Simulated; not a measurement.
Debugging vertical and adiabatic energies of changing the electron count of CH₅BrSi, SMILES C[SiH2]Br (unnamed code through its Python package).

`run_adiabatic.py`
```python
# -*- coding: utf-8 -*-
import dft
import numpy as np

geometry_ang = [
    ('C', (-0.5939, 0.7064, -0.1299)),
    ('Si', (0.4779, -0.7091, -0.0333)),
    ('Br', (1.5682, -0.613, 1.8635)),
    ('H', (-1.1387, 0.749, -1.0792)),
    ('H', (-0.0803, 1.6839, -0.128)),
    ('H', (-1.3613, 0.7802, 0.6824)),
    ('H', (1.4782, -0.7013, -1.153)),
    ('H', (-0.258, -1.9532, -0.0783)),
]
molecule = dft.Crystal.molecule()
for symbol, xyz in geometry_ang:
    molecule = molecule.atom(symbol, xyz)

calc = (
    molecule.calculation()
    .basis(gaussian='def2-SVP')
    .functional('CAM-B3LYP')
    .basis(500)
)
symbols = [site.symbol for site in molecule.cartesian_sites]
start = np.array([site.position_ang for site in molecule.cartesian_sites], dtype=float)
report = calc.relax(force_tolerance=0.01, max_steps=30).run(threads=1, pin='off').report
end = np.array(report['positions_ang'])

minimum = dft.Crystal.molecule()
for symbol, place in zip(symbols, end):
    minimum = minimum.atom(symbol, place.tolist())
ion = (
    minimum.calculation()
    .basis(gaussian='def2-SVP')
    .functional('CAM-B3LYP')
    .basis(500)
    .charge(1)
    .spin('collinear', total=1)
)
vertical = ion.run(threads=1, pin='off').report
settled = ion.relax(force_tolerance=0.01, max_steps=80).run(threads=1, pin='off').report
print(f'vertical ionisation energy   {vertical["free_energy_ev"] - report["free_energy_ev"]:.3f} eV')
print(f'adiabatic, no zero point     {settled["free_energy_ev"] - report["free_energy_ev"]:.3f} eV')
print(f'relaxation energy of the ion {vertical["free_energy_ev"] - settled["free_energy_ev"]:.3f} eV')
ionised = np.array(settled['positions_ang'])
print('final positions (A) and the move of each atom')
for symbol, xyz, old in zip(symbols, ionised, end):
    print(f'{symbol:2s} {xyz[0]:10.5f} {xyz[1]:10.5f} {xyz[2]:10.5f}   {np.linalg.norm(xyz - old):7.4f}')
```

```console
$ python run_adiabatic.py
Traceback (most recent call last):
  File "run_adiabatic.py", line 27, in <module>
    report = calc.relax(force_tolerance=0.01, max_steps=30).run(threads=1, pin='off').report
             ~~~~~~~~~~~~~~~~~~~~~~~~~~~~~~~~~~~~~~~~~~~~~~~~~~^^^^^^^^^^^^^^^^^^^^^^
  ...
dft.RefusalError: invalid value for `basis.gaussian`: such a run doesn't read basis.ecutwfc; remove what it names
```
(Library frames cut from the traceback.)

Why does it end like this?

The fault: a plane-wave cutoff beside a Gaussian basis. The correction:

```diff
--- before
+++ after
@@ -22,3 +22,2 @@
     .functional('CAM-B3LYP')
-    .basis(500)
 )
@@ -26,3 +25,3 @@
 start = np.array([site.position_ang for site in molecule.cartesian_sites], dtype=float)
-report = calc.relax(force_tolerance=0.01, max_steps=30).run(threads=1, pin='off').report
+report = calc.relax(force_tolerance=0.01).run(threads=1, pin='off').report
 end = np.array(report['positions_ang'])
@@ -36,3 +35,2 @@
     .functional('CAM-B3LYP')
-    .basis(500)
     .charge(1)
```

The mended script runs so:

```console
$ python run_adiabatic.py
vertical ionisation energy   10.609 eV
adiabatic, no zero point     10.391 eV
relaxation energy of the ion 0.218 eV
final positions (A) and the move of each atom
C    -0.62424    0.78377   -0.11744    0.0422
Si    0.42800   -0.75236   -0.20568    0.1848
Br    1.54861   -0.54416    1.90200    0.1298
H    -1.18550    0.76349   -1.07165    0.0408
H    -0.02974    1.70703   -0.08867    0.0426
H    -1.34916    0.75769    0.70747    0.0447
H     1.56676   -0.72802   -1.14211    0.0706
H    -0.26263   -2.04454   -0.03972    0.0690
```

The energies are electronic: no zero-point or thermal terms, and the basis set is short of its limit. The product may relax into another structure. Each relaxation finds its nearest minimum, which needn't be the lowest. Finished in 2.7 min on 1 thread of Arm Neoverse V2, on a shared host, peak memory 0.4 GiB.
